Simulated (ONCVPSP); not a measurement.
# Cu: generating and testing an ONCV potential

Do these settings give a usable potential? It is generated, then checked for transferability, scattering, ghosts and hardness.

Method: ONCVPSP 4.0.1.1 (patched build), LDA (Perdew-Wang 92), scalar-relativistic.

## Step 1: The atom and the settings

Typed settings, in words:

| Quantity | Value |
| --- | --- |
| element | copper (Cu, Z = 29) |
| type | optimised norm-conserving Vanderbilt (ONCV) |
| frozen core | [Ne] |
| valence charge | 19 |
| reference configuration | 3s2 3p6 3d10 4s1 |
| partial waves | 3s+4s: rc 1.10 bohr, ncon 4, nbas 7, qcut 9.4 1/bohr, 2 projectors; 3p: rc 0.90 bohr, ncon 5, nbas 9, qcut 17.1 1/bohr, 3 projectors, debl 0.9 Ha; 3d: rc 1.30 bohr, ncon 5, nbas 10, qcut 10 1/bohr, 1 projector |
| local potential | polynomial inside 0.75 bohr (lpopt 5, dvloc0 0 Ha) |
| core correction | not asked for |

The outer shells as boxes (Hund's rule for the drawing; the calculation is spin-unpolarised):

```
[Ne] core
3s [↑↓]
3p [↑↓][↑↓][↑↓]
3d [↑↓][↑↓][↑↓][↑↓][↑↓]
4s [↑ ]
```

An earlier all-electron run gives the scale for the radii.

All-electron outer shells of the reference configuration (LDA (PZ), scalar-relativistic, ld1.x):

```tsv
shell	level (eV)	outermost node (bohr)	outermost maximum (bohr)
2p	-916.44	–	0.16
3s	-114.15	0.29	0.61
3p	-72.03	0.26	0.62
3d	-5.32	–	0.60
4s	-4.87	0.89	2.24
4p	-0.79	0.98	3.52
```

## Step 2: Generating the potential

Cu.dat reads:

```
# ATOM AND REFERENCE CONFIGURATION
# atsym  z   nc   nv     iexc    psfile
  Cu 29.00    3    4  -001012      upf
#
#   n    l    f
    1    0    2.00
    2    0    2.00
    2    1    6.00
    3    0    2.00
    3    1    6.00
    3    2   10.00
    4    0    1.00
#
# PSEUDOPOTENTIAL AND OPTIMIZATION
# lmax
    2
#
#   l,   rc,      ep,       ncon, nbas, qcut
    0    1.10    0.00    4    7    9.40
    1    0.90    0.00    5    9   17.10
    2    1.30    0.00    5   10   10.00
#
# LOCAL POTENTIAL
# lloc, lpopt,  rc(5),   dvloc0
    4    5    0.75    0.00
#
# VANDERBILT-KLEINMAN-BYLANDER PROJECTORs
# l, nproj, debl
    0    2    0.50
    1    3    0.90
    2    1    2.30
#
# MODEL CORE CHARGE
# icmod, fcfact, rcfact
    0    0.00    0.00
#
# LOG DERIVATIVE ANALYSIS
# epsh1, epsh2, depsh
   -6.00    5.00    0.04
#
# OUTPUT GRID
# rlmax, drl
    6.00    0.01
#
# TEST CONFIGURATIONS
# ncnf
    4
# nvcnf
#   n    l    f
    4
    3    0    2.00
    3    1    6.00
    3    2   10.00
    4    0    0.00
#
    4
    3    0    2.00
    3    1    6.00
    3    2    9.00
    4    0    0.00
#
    4
    3    0    2.00
    3    1    6.00
    3    2    8.00
    4    0    0.00
#
    4
    3    0    1.00
    3    1    6.00
    3    2   10.00
    4    0    1.00
#
```

The run is started by

```console
$ oncvpsp.x < Cu.dat > Cu.out
```

The output, Cu.out (without the consistency checks and plot data):

```text
ONCVPSP  (Optimized Norm-Conservinng Vanderbilt PSeudopotential)
scalar-relativistic version 4.0.1.1, modified

#   n    l    f        energy (Ha)
    1    0    2.00    -3.2461996E+02
    2    0    2.00    -3.8968717E+01
    2    1    6.00    -3.3678021E+01
    3    0    2.00    -4.1949477E+00
    3    1    6.00    -2.6471307E+00
    3    2   10.00    -1.9566612E-01
    4    0    1.00    -1.7853985E-01

Reference configufation results
  iterations    39
  all-electron total energy (Ha)   -1.65226354D+03

Begin loop to  construct optimized pseudo wave functions
and semi-local pseudopoentials for all angular momenta

Calculating optimized projector #   1

 for l=   0

    Fraction of norm inside rc  0.914053
    Optimizing pswf for qcut=   9.41 a_B^-1,  ecut=  44.30 Ha
    Residual kinetic energy error=  1.41D-04 Ha

    Energy error per electron        Cutoff
         Ha          eV             Ha
         0.01000     0.27211       27.30
         0.00100     0.02721       37.07
         0.00010     0.00272       49.53
         0.00001     0.00027      105.10

Calculating optimized projector #   2

 for l=   0

    Fraction of norm inside rc  0.026018
    Optimizing pswf for qcut=   9.41 a_B^-1,  ecut=  44.30 Ha
    Residual kinetic energy error=  4.62D-05 Ha

    Energy error per electron        Cutoff
         Ha          eV             Ha
         0.01000     0.27211        9.34
         0.00100     0.02721       30.65
         0.00010     0.00272       41.11
         0.00001     0.00027       71.14

WARNING wellstate: negative energy specified for n= 4 l=  1
WARNING scattering state with energy  0.25000000
WARNING will be used for the first projector

   Wellstate for l =  1  n =  4
     eigenvalue =   0.2500
     asymptotic potential =   0.7500
     half-point radius =  3.4766

   Wellstate for l =  1  n =  5
     eigenvalue =   1.1500
     asymptotic potential =   1.6500
     half-point radius =  3.9697

Calculating optimized projector #   1

 for l=   1

    Fraction of norm inside rc  0.730752
    Optimizing pswf for qcut=  17.12 a_B^-1,  ecut= 146.50 Ha
    Residual kinetic energy error=  8.91D-07 Ha

    Energy error per electron        Cutoff
         Ha          eV             Ha
         0.01000     0.27211       58.21
         0.00100     0.02721       93.30
         0.00010     0.00272      114.65
         0.00001     0.00027      130.47

Calculating optimized projector #   2

 for l=   1

    Fraction of norm inside rc  0.034445
    Optimizing pswf for qcut=  17.12 a_B^-1,  ecut= 146.50 Ha
    Residual kinetic energy error=  7.27D-08 Ha

    Energy error per electron        Cutoff
         Ha          eV             Ha
         0.01000     0.27211       24.98
         0.00100     0.02721       55.15
         0.00010     0.00272       93.53
         0.00001     0.00027      115.38

Calculating optimized projector #   3

 for l=   1

    Fraction of norm inside rc  0.027040
    Optimizing pswf for qcut=  17.12 a_B^-1,  ecut= 146.50 Ha
    Residual kinetic energy error=  7.14D-08 Ha

    Energy error per electron        Cutoff
         Ha          eV             Ha
         0.01000     0.27211       25.09
         0.00100     0.02721       46.76
         0.00010     0.00272       92.92
         0.00001     0.00027      114.90

Calculating optimized projector #   1

 for l=   2

    Fraction of norm inside rc  0.748753
    Optimizing pswf for qcut=  10.02 a_B^-1,  ecut=  50.15 Ha
    Residual kinetic energy error=  1.85D-03 Ha

    Energy error per electron        Cutoff
         Ha          eV             Ha
         0.01000     0.27211       43.79
         0.00100     0.02721       67.03
         0.00010     0.00272      210.58
         0.00001     0.00027      279.06

Construct Vanderbilt / Kleinmman-Bylander projectors

B matrix Hermiticity error, ll=   0
   1   2    4.3251E-04

  Orthonormal projector coefficients  2.0003E+01  3.4997E+00

B matrix Hermiticity error, ll=   1
   1   2    3.5564E-04
   1   3   -4.3793E-04
   2   3    2.8915E-05

  Orthonormal projector coefficients  1.2302E+01  2.5162E+00  9.3417E-01

Pseudoatom total energy -192.107072

Diagnostic tests using Vanderbilt-Kleinman-Bylander pseudopotentials
  1 or more projectors used as specified by nproj input data

   l    rcore       rmatch      e in        delta e   norm test  slope test

   0   1.1036626   1.1371722  -4.1949477   0.0000035   1.0002316   1.0002253
   0   1.1036626   1.1371722  -0.1785398   0.0000072   1.0000689   1.0000577

   1   0.9005441   0.9278866  -2.6471307  -0.0000211   1.0002078   1.0002642
   1   0.9005441   0.9278866   0.2500000   0.0000798   1.0004741   1.0004741
   1   0.9005441   0.9278866   1.1500000   0.0001058   1.0005361   1.0005361

   2   1.3049077   1.3445275  -0.1956661  -0.0000021   0.9999997   1.0000089

 Testing for bound ghosts
   n   l    E NL Schr. Eq   E Basis Diag.   E Cutoff

   1   0       -4.194944       -4.194934    155.67
   2   0       -0.178533        0.112477    155.67

   2   1       -2.647152       -2.645829    616.53

   3   2       -0.195668       -0.189437    260.31

 Testing for highly-localized positive-energy ghosts
       l    <radius>/rc     E Basis Diag.   E Cutoff

Test configuration 0

   n   l     f        eae           eps        diff
   1   0  2.0000 -324.61996195
   2   0  2.0000  -38.96871653
   2   1  6.0000  -33.67802090
   3   0  2.0000   -4.19494765   -4.19494412    3.53D-06
   3   1  6.0000   -2.64713068   -2.64715182   -2.11D-05
   3   2 10.0000   -0.19566612   -0.19566825   -2.13D-06
   4   0  1.0000   -0.17853985   -0.17853260    7.25D-06

    Total energies and differences
      AE_ref= -1.65226354D+03  AE_tst= -1.65226354D+03  dif=  0.00D+00
      PS_ref= -1.92107072D+02  PS_tst= -1.92107072D+02  dif= -7.11D-13
      PSP excitation error=  7.11D-13

Test configuration 1

   n   l     f        eae           eps        diff
   1   0  2.0000 -324.93950587
   2   0  2.0000  -39.27851046
   2   1  6.0000  -33.98869132
   3   0  2.0000   -4.51415194   -4.51344111    7.11D-04
   3   1  6.0000   -2.96742625   -2.96662140    8.05D-04
   3   2 10.0000   -0.51474213   -0.51479167   -4.95D-05

    Total energies and differences
      AE_ref= -1.65226354D+03  AE_tst= -1.65195377D+03  dif=  3.10D-01
      PS_ref= -1.92107072D+02  PS_tst= -1.91797464D+02  dif=  3.10D-01
      PSP excitation error=  1.56D-04

Test configuration 2

   n   l     f        eae           eps        diff
   1   0  2.0000 -325.56606652
   2   0  2.0000  -39.91728589
   2   1  6.0000  -34.62600406
   3   0  2.0000   -5.13741963   -5.13977271   -2.35D-03
   3   1  6.0000   -3.58579148   -3.58790636   -2.11D-03
   3   2  9.0000   -1.10195248   -1.10279761   -8.45D-04

    Total energies and differences
      AE_ref= -1.65226354D+03  AE_tst= -1.65115671D+03  dif=  1.11D+00
      PS_ref= -1.92107072D+02  PS_tst= -1.90999840D+02  dif=  1.11D+00
      PSP excitation error= -4.02D-04

Test configuration 3

psatom: WARNING lschvkbb convergence error n,l,iter=   3   2   3
ea(ii),et,emin,emax -1.956682E-01 -2.152351E-01 -2.152351E-01 -2.152351E-01
run_config: WARNING for fully non-local PS atom, stg. 1
 WARNING no output for configuration 4

Test configuration 4

   n   l     f        eae           eps        diff
   1   0  2.0000 -325.36241681
   2   0  2.0000  -39.59584886
   2   1  6.0000  -34.31518911
   3   0  1.0000   -4.78405616   -4.80799231   -2.39D-02
   3   1  6.0000   -3.23064080   -3.24605970   -1.54D-02
   3   2 10.0000   -0.74078833   -0.74441585   -3.63D-03
   4   0  1.0000   -0.51511180   -0.51504020    7.16D-05

    Total energies and differences
      AE_ref= -1.65226354D+03  AE_tst= -1.64779000D+03  dif=  4.47D+00
      PS_ref= -1.92107072D+02  PS_tst= -1.87621325D+02  dif=  4.49D+00
      PSP excitation error= -1.22D-02
```

Run time: 5.7 s. Hardware: 1 thread of Neoverse-N1, shared host.

The projector energies used in the p channel were -2.647, 0.250, 1.150 Ha; the program set a typed value aside.

All-electron and pseudo partial waves u(r) = r·R(r), from the program's wave files:

| r (bohr) | 3d AE | 3d PS |
| --- | --- | --- |
| 0.065 | 0.0385 | 0.0043 |
| 0.130 | 0.1789 | 0.0322 |
| 0.195 | 0.3710 | 0.0999 |
| 0.260 | 0.5606 | 0.2133 |
| 0.325 | 0.7187 | 0.3682 |
| 0.390 | 0.8355 | 0.5502 |
| 0.455 | 0.9122 | 0.7365 |
| 0.520 | 0.9545 | 0.9012 |
| 0.585 | 0.9698 | 1.0232 |
| 0.650 | 0.9653 | 1.0931 |
| 0.715 | 0.9469 | 1.1115 |
| 0.780 | 0.9193 | 1.0848 |
| 0.845 | 0.8860 | 1.0236 |
| 0.910 | 0.8495 | 0.9431 |
| 0.975 | 0.8114 | 0.8615 |
| 1.040 | 0.7731 | 0.7927 |
| 1.105 | 0.7352 | 0.7401 |
| 1.170 | 0.6983 | 0.6989 |
| 1.235 | 0.6628 | 0.6628 |
| 1.300 | 0.6287 | 0.6287 |
| 1.365 | 0.5963 | 0.5963 |
| 1.430 | 0.5655 | 0.5655 |
| 1.495 | 0.5363 | 0.5363 |
| 1.560 | 0.5088 | 0.5088 |
| 1.625 | 0.4827 | 0.4827 |
| 1.690 | 0.4581 | 0.4581 |

## Step 3: The configuration tests of the same run

1 test gave no usable energy difference (3s2 3p6 3d8 4s0).

Energies count from the reference configuration 3s2 3p6 3d10 4s1; the error is all-electron less pseudo.

```csv
valence configuration,charge,ΔE all-electron (eV),error AE − PS (meV)
3s2 3p6 3d10 4s0,+1,8.429,+4.2
3s2 3p6 3d9 4s0,+2,30.118,-11
3s1 3p6 3d10 4s1,+1,121.731,-332
```

## Step 4: Scattering by logarithmic derivatives

Taken from the files of the generation run. The phase is arctan(r·R′/R) of the radial function R, unwrapped, with energies in Ha. A pole is an energy at which the radial function vanishes at the test radius. The pseudo phase is shifted by a multiple of π to meet the all-electron one at the reference energy. Levels narrower than the energy grid can be missing from the poles. The last column is the largest difference on the grid between −0.5 and +0.5 Ha.

| channel | radius (bohr) | reference (Ha) | poles AE | poles PS | window around the reference with phases within 0.05 rad (Ha) | largest difference near zero (rad) |
| --- | --- | --- | --- | --- | --- | --- |
| s | 1.12 | -0.18 | -3.02 | -3.02 | the whole range | 0.000 |
| p | 0.91 | -2.65 | 0.94 | 0.94 | the whole range | 0.000 |
| d | 1.32 | -0.20 | 0.61 | 0.63 | below 1.8 | 0.007 |

Phases (rad) along the scan:

| E (Ha) | d AE | d PS | s AE | s PS |
| --- | --- | --- | --- | --- |
| -5.96 | 1.295 | 1.296 | 0.498 | 0.497 |
| -5.40 | 1.277 | 1.278 | -0.164 | -0.164 |
| -4.84 | 1.256 | 1.257 | -0.883 | -0.883 |
| -4.28 | 1.228 | 1.230 | -1.256 | -1.256 |
| -3.72 | 1.193 | 1.196 | -1.440 | -1.440 |
| -3.16 | 1.145 | 1.148 | -1.549 | -1.549 |
| -2.60 | 1.073 | 1.079 | -1.625 | -1.625 |
| -2.04 | 0.953 | 0.962 | -1.684 | -1.684 |
| -1.48 | 0.709 | 0.723 | -1.736 | -1.736 |
| -0.92 | 0.069 | 0.086 | -1.785 | -1.785 |
| -0.36 | -0.934 | -0.933 | -1.835 | -1.835 |
| 0.20 | -1.405 | -1.402 | -1.890 | -1.890 |
| 0.76 | -1.619 | -1.607 | -1.954 | -1.954 |
| 1.32 | -1.764 | -1.739 | -2.034 | -2.034 |
| 1.88 | -1.904 | -1.853 | -2.139 | -2.140 |
| 2.44 | -2.082 | -1.978 | -2.285 | -2.286 |
| 3.00 | -2.367 | -2.145 | -2.496 | -2.498 |
| 3.56 | -2.874 | -2.401 | -2.800 | -2.804 |
| 4.12 | -3.532 | -2.814 | -3.189 | -3.196 |
| 4.68 | -3.987 | -3.358 | -3.574 | -3.583 |

## Step 5: Plane-wave cutoff and ghosts

From the same output: the cutoffs (Ha) at which the residual kinetic energy of the hardest occupied pseudo-wave falls to 1 and 0.1 mHa per electron are 93 Ha and 211 Ha.

The program's own ghost test: no bound ghost flagged; no localised positive-energy state flagged.

Cutoff (Ha) at which the first wave of each channel reaches a given error (Ha per electron):

| error | s | p | d |
| --- | --- | --- | --- |
| 1.0e-02 | 27.3 | 58.2 | 43.8 |
| 3.2e-03 | 32.7 | 78.8 | 48.1 |
| 1.0e-03 | 37.1 | 93.3 | 67.0 |
| 3.2e-04 | 41.1 | 104.8 | 156.9 |
| 1.0e-04 | 49.5 | 114.7 | 210.6 |
| 3.2e-05 | 92.4 | 123.1 | 228.4 |
| 1.0e-05 | 105.1 | 130.5 | 279.1 |

## Step 6: Results

```
                                                quantity                                             value
  cutoffs for 1 and 0.1 mHa per electron, occupied waves                                  93 Ha and 211 Ha
                                            bound ghosts                                        none found
                                          GHOST(+) flags                                none at low energy
                            largest test error (AE − PS)  -332 meV, for 3s1 3p6 3d10 4s1 (1 test unsolved)
largest phase difference near zero energy, channels read                                         0.007 rad
                 projector energies reset by the program                        p: -2.647, 0.250, 1.150 Ha
```

The worst unpolarised test, 3s1 3p6 3d10 4s1, is off by 332 meV on 121.7 eV; by total energies transferability rates as fair for so large an energy. That test lies far up in energy; among those under 40 eV, nearer to bonding, the largest error is 11 meV. Of the tests 1 gave no usable energy difference, which is a warning in itself. The potential is very hard: the looser tolerance needs 93 Ha. At the looser tolerance the 3p wave is the slowest; 3d needs 67 Ha. No bound ghost shows below the valence levels. Near zero energy the phases of the channels with partial waves agree within 0.007 rad. All of this concerns the isolated atom, not yet a solid.
